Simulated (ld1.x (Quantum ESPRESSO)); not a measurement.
# At: an input that ld1.x accepts and what odd changes do to it

Aim: generate and test a potential, then make single odd or senseless changes to its input and see how the program answers each.

The numbers are computed with ld1.x (Quantum ESPRESSO) 7.5 (PBE, scalar-relativistic, spin-unpolarised reference atom).

11 further runs of the same task are left out: 8 that didn't finish, 3 set aside as unsound or not needed.

### 1 The atom and the settings

The settings as typed:

```
element                 : astatine (At, Z = 85)
type                    : norm-conserving Troullier–Martins (Kleinman–Bylander form)
frozen core             : [Xe] 4f14
valence charge          : 17
reference configuration : 5d10 6s2 6p5
partial waves           : 6s (bound): rc 1.60 bohr; 5d (bound): rc 1.10 bohr; 6p (bound): rc 2.05 bohr
local potential         : the p channel
core correction         : not asked for
```

An earlier all-electron run gives the scale for the radii.

All-electron outer shells of the reference configuration (PBE, scalar-relativistic, ld1.x):

```csv
shell,level (eV),outermost node (bohr),outermost maximum (bohr)
5s,-186.52,0.43,0.74
5p,-116.83,0.46,0.82
5d,-39.62,0.49,0.97
6s,-19.37,0.93,1.70
6p,-6.67,1.07,2.19
```

### 2 The unchanged input

Input file At.in:

```
 &input
   title='At', zed=85., rel=1, dft='PBE', iswitch=3,
   config='[Xe] 4f14 5d10 6s2 6p5',
   nld=3, rlderiv=2.25, eminld=-5.0, emaxld=5.0, deld=0.02
 /
 &inputp
   pseudotype=2, tm=.true., lloc=1,
   nlcc=.false.,
   file_pseudopw='At.UPF', file_wfcaegen='ae.wfc', file_wfcncgen='nc.wfc', file_beta='beta', file_chi='chi'
 /
3
6S  1  0   2.00   0.00  1.60  1.60  0.0
5D  3  2  10.00   0.00  1.10  1.10  0.0
6P  2  1   5.00   0.00  2.05  2.05  0.0
 &test
   configts(1)='5d10 6s2 6p5'
 /
```

Run with:

```sh
ld1.x < At.in > At.out
```

The output, At.out (without the banner and most projector matrices):

```text
     Program LD1 v.7.5
     --------------------------- All-electron run ----------------------------

     At
     scalar relativistic calculation

     atomic number is 85.00
     dft =PBE   lsd =0 sic =0 latt =0  beta=0.20 tr2=1.0E-14
     Exchange-correlation= PBE
                           (   1   4   3   4   0   0   0)
     mesh =1285 r(mesh) = 100.21809 a.u. xmin = -7.00 dx = 0.01250
     1 Ry =  13.60569312 eV, c = 137.03599908

     n l     nl                  e(Ry)          e(Ha)          e(eV)
     1 0     1S 1( 2.00)     -7051.8143     -3525.9072    -95944.8215
     2 0     2S 1( 2.00)     -1278.3993      -639.1996    -17393.5081
     2 1     2P 1( 6.00)     -1086.8586      -543.4293    -14787.4641
     3 0     3S 1( 2.00)      -311.9139      -155.9569     -4243.8047
     3 1     3P 1( 6.00)      -257.5942      -128.7971     -3504.7476
     4 0     4S 1( 2.00)       -73.4660       -36.7330      -999.5559
     4 1     4P 1( 6.00)       -55.6838       -27.8419      -757.6169
     3 2     3D 1(10.00)      -204.8386      -102.4193     -2786.9709
     5 0     5S 1( 2.00)       -13.7093        -6.8546      -186.5245
     5 1     5P 1( 6.00)        -8.5867        -4.2934      -116.8281
     4 2     4D 1(10.00)       -35.9179       -17.9590      -488.6882
     4 3     4F 1(14.00)       -14.2949        -7.1475      -194.4923
     5 2     5D 1(10.00)        -2.9123        -1.4561       -39.6237
     6 0     6S 1( 2.00)        -1.4240        -0.7120       -19.3740
     6 1     6P 1( 5.00)        -0.4900        -0.2450        -6.6669

     final scf error:  7.9E-16 reached in  26 iterations

     Etot =  -45735.860677 Ry,  -22867.930338 Ha, -622268.085087 eV

     Ekin =   52288.473810 Ry,   26144.236905 Ha,  711420.928535 eV
     Encl = -114639.010834 Ry,  -57319.505417 Ha,-1559743.201325 eV
     Eh   =   17436.947746 Ry,    8718.473873 Ha,  237241.760040 eV
     Exc  =    -822.271400 Ry,    -411.135700 Ha,  -11187.572337 eV

     normalization and overlap integrals

     s(1S/1S) =  1.000000  <r> =   0.0153  <r2> =    0.0003  r(max) =   0.0093
     s(2S/2S) =  1.000000  <r> =   0.0643  <r2> =    0.0049  r(max) =   0.0541
     s(2P/2P) =  1.000000  <r> =   0.0588  <r2> =    0.0042  r(max) =   0.0454
     s(3S/3S) =  1.000000  <r> =   0.1659  <r2> =    0.0315  r(max) =   0.1526
     s(3P/3P) =  1.000000  <r> =   0.1685  <r2> =    0.0329  r(max) =   0.1545
     s(4S/4S) =  1.000000  <r> =   0.3632  <r2> =    0.1488  r(max) =   0.3438
     s(4P/4P) =  1.000000  <r> =   0.3884  <r2> =    0.1713  r(max) =   0.3614
     s(3D/3D) =  1.000000  <r> =   0.1528  <r2> =    0.0273  r(max) =   0.1265
     s(5S/5S) =  1.000000  <r> =   0.7885  <r2> =    0.6956  r(max) =   0.7370
     s(5P/5P) =  1.000000  <r> =   0.8950  <r2> =    0.9011  r(max) =   0.8248
     s(4D/4D) =  1.000000  <r> =   0.4064  <r2> =    0.1903  r(max) =   0.3706
     s(4F/4F) =  1.000000  <r> =   0.4177  <r2> =    0.2071  r(max) =   0.3270
     s(5D/5D) =  1.000000  <r> =   1.1226  <r2> =    1.4476  r(max) =   0.9703
     s(6S/6S) =  1.000000  <r> =   1.9533  <r2> =    4.3023  r(max) =   1.7029
     s(6P/6P) =  1.000000  <r> =   2.6349  <r2> =    7.9908  r(max) =   2.1866

     ------------------------ End of All-electron run ------------------------

     --------------------- Generating NC pseudopotential ---------------------

      Generating local pot.: lloc=1, matching radius rcloc =   2.0500

      Wfc   6S  rcut= 1.620  Using Troullier-Martins method

      Wfc   5D  rcut= 1.113  Using Troullier-Martins method

     ------------------- End of pseudopotential generation -------------------

     [... the all-electron block is printed once more ...]


     Computing logarithmic derivative in   2.25606
     Computing logarithmic derivative in   2.25606
     Computing the partial wave expansion
     R is outside the sphere for l=    0 j= 0.00
       no projector for channel:   1
     R is outside the sphere for l=    2 j= 0.00

     ---------------------- Testing the pseudopotential ----------------------

     At
     scalar relativistic calculation

     atomic number is 85.00   valence charge is 17.00
     dft =PBE   lsd =0 sic =0 latt =0  beta=0.20 tr2=1.0E-14
     mesh =1285 r(mesh) = 100.21809 xmin = -7.00 dx = 0.01250

     n l     nl             e AE (Ry)        e PS (Ry)    De AE-PS (Ry)
     3 2     5D   1(10.00)       -2.91229       -2.91232        0.00003
     1 0     6S   1( 2.00)       -1.42396       -1.42397        0.00001
     2 1     6P   1( 5.00)       -0.49001       -0.49001        0.00000

     eps = 7.7E-15  iter = 14

     Etot =  -45735.860677 Ry,  -22867.930338 Ha, -622268.085087 eV
     Etotps =  -190.283078 Ry,     -95.141539 Ha,   -2588.933171 eV

     Ekin =      96.280748 Ry,      48.140374 Ha,    1309.966316 eV
     Encl =    -314.676965 Ry,    -157.338482 Ha,   -4281.398216 eV
     Ehrt =     161.655829 Ry,      80.827914 Ha,    2199.439594 eV
     Ecxc =     -19.247089 Ry,      -9.623545 Ha,    -261.869987 eV
     Epseu=    -114.295601 Ry,     -57.147801 Ha,   -1555.070877 eV

     ---------------------- End of pseudopotential test ----------------------
```

It took 3.1 s on 1 thread, shared host. (Generation and the later configuration tests together.)

Partial waves on a coarse radial grid (AE all-electron, PS pseudo):

```csv
r (bohr),6p AE,6p PS,5d AE,5d PS
0.103,-0.1331,0.0021,0.3825,0.0054
0.205,0.0516,0.0084,-0.2159,0.0408
0.308,0.2141,0.0190,-0.5657,0.1290
0.410,0.0751,0.0340,-0.3435,0.2756
0.513,-0.1431,0.0539,0.1046,0.4719
0.615,-0.2901,0.0786,0.5237,0.6847
0.718,-0.3337,0.1088,0.8287,0.8781
0.820,-0.2900,0.1444,1.0035,1.0129
0.923,-0.1894,0.1861,1.0746,1.0753
1.025,-0.0618,0.2332,1.0702,1.0702
1.128,0.0745,0.2862,1.0178,1.0178
1.230,0.2037,0.3431,0.9389,0.9389
1.332,0.3198,0.4030,0.8475,0.8475
1.435,0.4204,0.4640,0.7522,0.7522
1.538,0.5035,0.5228,0.6598,0.6598
1.640,0.5689,0.5758,0.5744,0.5744
1.743,0.6194,0.6210,0.4961,0.4961
1.845,0.6555,0.6557,0.4268,0.4268
1.948,0.6799,0.6799,0.3651,0.3651
2.050,0.6939,0.6939,0.3117,0.3117
2.153,0.6992,0.6992,0.2650,0.2650
2.255,0.6973,0.6973,0.2252,0.2252
2.358,0.6895,0.6895,0.1906,0.1906
2.460,0.6769,0.6769,0.1614,0.1614
2.562,0.6608,0.6608,0.1365,0.1365
2.665,0.6415,0.6415,0.1151,0.1151
```

### 3 Testing the new file in other configurations

Input file At.test.in:

```
 &input
   title='At', zed=85., rel=1, dft='PBE', iswitch=2,
   config='[Xe] 4f14 5d10 6s2 6p5'
 /
 &test
   file_pseudo='At.UPF', nconf=8,
   configts(1)='5d10 6s2 6p5',
   configts(2)='5d10 6s2 6p4',
   configts(3)='5d10 6s2 6p3',
   configts(4)='5d10 6s2 6p2',
   configts(5)='5d10 6s2 6p1',
   configts(6)='5d10 6s1 6p6',
   configts(7)='5d10 6s1 6p5',
   configts(8)='5d10 6s2 6p5.3'
 /
```

Run with:

```sh
ld1.x < At.test.in > At.test.out
```

At.test.out, the pseudopotential blocks:

```text
     ---------------------- Testing the pseudopotential ----------------------

     At
     scalar relativistic calculation

     atomic number is 85.00   valence charge is 17.00
     dft =PBE   lsd =0 sic =0 latt =0  beta=0.20 tr2=1.0E-14
     mesh =1285 r(mesh) = 100.21809 xmin = -7.00 dx = 0.01250

     n l     nl             e AE (Ry)        e PS (Ry)    De AE-PS (Ry)
     3 2     5D   1(10.00)       -2.91229       -2.91232        0.00003
     1 0     6S   1( 2.00)       -1.42396       -1.42397        0.00001
     2 1     6P   1( 5.00)       -0.49001       -0.49001        0.00000

     eps = 8.1E-15  iter = 14

     Etot =  -45735.860677 Ry,  -22867.930339 Ha, -622268.085088 eV
     Etotps =  -190.283080 Ry,     -95.141540 Ha,   -2588.933190 eV

     Ekin =      96.280747 Ry,      48.140373 Ha,    1309.966293 eV
     Encl =    -314.676965 Ry,    -157.338483 Ha,   -4281.398224 eV
     Ehrt =     161.655829 Ry,      80.827914 Ha,    2199.439600 eV
     Ecxc =     -19.247089 Ry,      -9.623545 Ha,    -261.869987 eV
     Epseu=    -114.295601 Ry,     -57.147800 Ha,   -1555.070872 eV

     ---------------------- End of pseudopotential test ----------------------

     ---------------------- Testing the pseudopotential ----------------------

     At
     [...]
     n l     nl             e AE (Ry)        e PS (Ry)    De AE-PS (Ry)
     3 2     5D   1(10.00)       -3.57084       -3.56660       -0.00423
     1 0     6S   1( 2.00)       -2.04817       -2.04725       -0.00093
     2 1     6P   1( 4.00)       -1.06332       -1.06298       -0.00034

     eps = 8.8E-16  iter = 13

     Etot =  -45735.090097 Ry,  -22867.545049 Ha, -622257.600817 eV
     Etotps =  -189.512270 Ry,     -94.756135 Ha,   -2578.445793 eV
     dEtot_ae =       0.770580 Ry
     dEtot_ps =       0.770809 Ry,   Delta E=      -0.000230 Ry

     [...]
     ---------------------- End of pseudopotential test ----------------------

     ---------------------- Testing the pseudopotential ----------------------

     At
     [...]
     n l     nl             e AE (Ry)        e PS (Ry)    De AE-PS (Ry)
     3 2     5D   1(10.00)       -4.31089       -4.30065       -0.01024  !
     1 0     6S   1( 2.00)       -2.73701       -2.73478       -0.00223
     2 1     6P   1( 3.00)       -1.69580       -1.69494       -0.00086

     eps = 5.4E-15  iter = 15

     Etot =  -45733.715500 Ry,  -22866.857750 Ha, -622238.898465 eV
     Etotps =  -188.137573 Ry,     -94.068787 Ha,   -2559.742084 eV
     dEtot_ae =       2.145177 Ry
     dEtot_ps =       2.145507 Ry,   Delta E=      -0.000330 Ry

     [...]
     ---------------------- End of pseudopotential test ----------------------

     ---------------------- Testing the pseudopotential ----------------------

     At
     [...]
     n l     nl             e AE (Ry)        e PS (Ry)    De AE-PS (Ry)
     3 2     5D   1(10.00)       -5.11648       -5.09895       -0.01753  !
     1 0     6S   1( 2.00)       -3.47531       -3.47153       -0.00379
     2 1     6P   1( 2.00)       -2.37418       -2.37273       -0.00144

     eps = 2.2E-15  iter = 16

     Etot =  -45731.684975 Ry,  -22865.842487 Ha, -622211.271761 eV
     Etotps =  -186.107158 Ry,     -93.053579 Ha,   -2532.116882 eV
     dEtot_ae =       4.175703 Ry
     dEtot_ps =       4.175922 Ry,   Delta E=      -0.000219 Ry

     [...]
     ---------------------- End of pseudopotential test ----------------------

     ---------------------- Testing the pseudopotential ----------------------

     At
     [...]
     n l     nl             e AE (Ry)        e PS (Ry)    De AE-PS (Ry)
     3 2     5D   1(10.00)       -5.97766       -5.95218       -0.02548  !
     1 0     6S   1( 2.00)       -4.25365       -4.24819       -0.00547  !
     2 1     6P   1( 1.00)       -3.09022       -3.08819       -0.00203

     eps = 3.8E-16  iter = 18

     Etot =  -45728.957083 Ry,  -22864.478542 Ha, -622174.156906 eV
     Etotps =  -183.379592 Ry,     -91.689796 Ha,   -2495.006447 eV
     dEtot_ae =       6.903594 Ry
     dEtot_ps =       6.903488 Ry,   Delta E=       0.000106 Ry

     [...]
     ---------------------- End of pseudopotential test ----------------------

     ---------------------- Testing the pseudopotential ----------------------

     At
     [...]
     n l     nl             e AE (Ry)        e PS (Ry)    De AE-PS (Ry)
     3 2     5D   1(10.00)       -3.02569       -3.03076        0.00507  !
     1 0     6S   1( 1.00)       -1.49306       -1.49335        0.00029
     2 1     6P   1( 6.00)       -0.53576       -0.53527       -0.00049

     eps = 7.7E-15  iter = 13

     Etot =  -45734.915100 Ry,  -22867.457550 Ha, -622255.219860 eV
     Etotps =  -189.336948 Ry,     -94.668474 Ha,   -2576.060414 eV
     dEtot_ae =       0.945577 Ry
     dEtot_ps =       0.946132 Ry,   Delta E=      -0.000555 Ry

     [...]
     ---------------------- End of pseudopotential test ----------------------

     ---------------------- Testing the pseudopotential ----------------------

     At
     [...]
     n l     nl             e AE (Ry)        e PS (Ry)    De AE-PS (Ry)
     3 2     5D   1(10.00)       -3.68825       -3.68895        0.00070
     1 0     6S   1( 1.00)       -2.12156       -2.12072       -0.00085
     2 1     6P   1( 5.00)       -1.11603       -1.11499       -0.00104

     eps = 2.3E-15  iter = 13

     Etot =  -45734.094983 Ry,  -22867.047492 Ha, -622244.061601 eV
     Etotps =  -188.517192 Ry,     -94.258596 Ha,   -2564.907066 eV
     dEtot_ae =       1.765694 Ry
     dEtot_ps =       1.765888 Ry,   Delta E=      -0.000194 Ry

     [...]
     ---------------------- End of pseudopotential test ----------------------

     ---------------------- Testing the pseudopotential ----------------------

     At
     [...]
     n l     nl             e AE (Ry)        e PS (Ry)    De AE-PS (Ry)
     3 2     5D   1(10.00)       -2.73457       -2.73549        0.00091
     1 0     6S   1( 2.00)       -1.25310       -1.25330        0.00020
     2 1     6P   1( 5.30)       -0.33280       -0.33286        0.00006

     eps = 5.9E-15  iter = 13

     Etot =  -45735.983842 Ry,  -22867.991921 Ha, -622269.760839 eV
     Etotps =  -190.406312 Ry,     -95.203156 Ha,   -2590.609853 eV
     dEtot_ae =      -0.123165 Ry
     dEtot_ps =      -0.123232 Ry,   Delta E=       0.000067 Ry

     [...]
     ---------------------- End of pseudopotential test ----------------------
```

The tests as a table, with energies relative to 5d10 6s2 6p5. The frozen-core shift comes from a second all-electron run, not shown, with the core orbitals held at their reference shape; it is that run's ΔE less the relaxed one.

| valence configuration | charge | ΔE all-electron (eV) | error AE − PS (meV) | frozen-core shift (meV) |
| --- | --- | --- | --- | --- |
| 5d10 6s2 6p4 | +1 | 10.484 | -3.1 | +4.4 |
| 5d10 6s2 6p3 | +2 | 29.187 | -4.5 | +13 |
| 5d10 6s2 6p2 | +3 | 56.813 | -3.0 | +28 |
| 5d10 6s2 6p1 | +4 | 93.928 | +1.4 | +51 |
| 5d10 6s1 6p6 | 0 | 12.865 | -7.6 | +1.9 |
| 5d10 6s1 6p5 | +1 | 24.023 | -2.6 | +6.8 |
| 5d10 6s2 6p5.3 | -0.3 | -1.676 | +0.9 | -0.6 |

### 4 Logarithmic derivatives

Taken from the files of the generation run. The phase is arctan(r·u′/u) with u = r·R, unwrapped, with energies in Ry. A pole is an energy at which the radial function vanishes at the test radius. The pseudo phase is shifted by a multiple of π to meet the all-electron one at the reference energy. Levels narrower than the energy grid can be missing from the poles. The last column is the largest difference on the grid between −1 and +1 Ry.

```tsv
channel	radius (bohr)	reference (Ry)	poles AE	poles PS	window around the reference with phases within 0.05 rad (Ry)	largest difference near zero (rad)
s	2.26	-1.42	0.46	0.37	below 2.2	0.015
p	2.26	-0.49	2.82	2.55	below 4.1	0.010
d	2.26	-2.91	-2.73	-2.73	below -0.2	0.197
```

Phases (rad) along the scan:

```
E (Ry)    d AE    d PS    p AE    p PS
 -5.00   1.347   1.351   1.340   1.336
 -4.48   1.323   1.328   1.321   1.317
 -3.96   1.282   1.288   1.297   1.293
 -3.44   1.156   1.167   1.266   1.262
 -2.92  -1.277  -1.278   1.224   1.219
 -2.40  -1.700  -1.693   1.160   1.156
 -1.88  -1.774  -1.763   1.057   1.052
 -1.36  -1.823  -1.805   0.861   0.857
 -0.84  -1.872  -1.844   0.415   0.414
 -0.32  -1.932  -1.888  -0.423  -0.424
  0.20  -2.018  -1.943  -1.014  -1.019
  0.72  -2.158  -2.019  -1.270  -1.278
  1.24  -2.425  -2.135  -1.398  -1.409
  1.76  -2.978  -2.329  -1.476  -1.489
  2.28  -3.719  -2.685  -1.529  -1.546
  2.80  -4.162  -3.267  -1.569  -1.592
  3.32  -4.375  -3.823  -1.603  -1.633
  3.84  -4.492  -4.150  -1.633  -1.674
  4.36  -4.565  -4.329  -1.662  -1.722
  4.88  -4.617  -4.436  -1.693  -1.784
```

(Continued in part 2 of 2.)
